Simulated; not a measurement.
A run of the program:

input.yaml

```yaml
crystal:
  lattice:
    - [3.559, 0.0, 0.0]
    - [-1.7795, 3.0821844121, 0.0]
    - [0.0, 0.0, 6.22]
  atoms:
    - { symbol: Se, position: [0.6666666667, 0.3333333333, 0.75] }
    - { symbol: Se, position: [0.3333333333, 0.6666666667, 0.25] }
    - { symbol: Ti, position: [0.0, 0.0, 0.5] }
    - { symbol: Ti, position: [0.0, 0.0, 0.0] }
hamiltonian:
  xc: pbesol
  pseudopotentials: { kind: paw }
kpoints:
  mp_grid: { grid: [9, 9, 5] }
  band_path:
    path:
      - [[0.0, 0.0, 0.0], [0.5, 0.0, 0.0], [0.3333333333, 0.3333333333, 0.0], [0.0, 0.0, 0.0], [0.0, 0.0, 0.5], [0.5, 0.0, 0.5], [0.3333333333, 0.3333333333, 0.5], [0.0, 0.0, 0.5]]
      - [[0.5, 0.0, 0.5], [0.5, 0.0, 0.0]]
      - [[0.3333333333, 0.3333333333, 0.0], [0.3333333333, 0.3333333333, 0.5]]
    npoints: 14
scf:
  occupations: { method: fermi_dirac, width: 0.05 }
  n_extra_bands: 10
output:
  forces: true
  stress: true
  eigenvalues: true
  fatbands: true
  write_density: true
  write_potential: true
  elf: true
  volumetric_format: npy
```

Potentials or basis: built-in PAW.

Run with:

```sh
$ dft run input.yaml --threads 2 --pin off --max-ram 5632MiB --backend cpu --events-out ev --progress --plain --runs-dir out
```

Hardware: 2 threads of Intel(R) Xeon(R) 6975P-C (Granite Rapids), with other jobs on the host.

Q: Estimate the wall time of this run.

A: Wall time 6.5 s on 2 threads of Intel(R) Xeon(R) 6975P-C (Granite Rapids), on a shared host, peak memory 0.49 GiB. Counts: scf iterations 7, plane waves 1299, k points 36, bands 38.
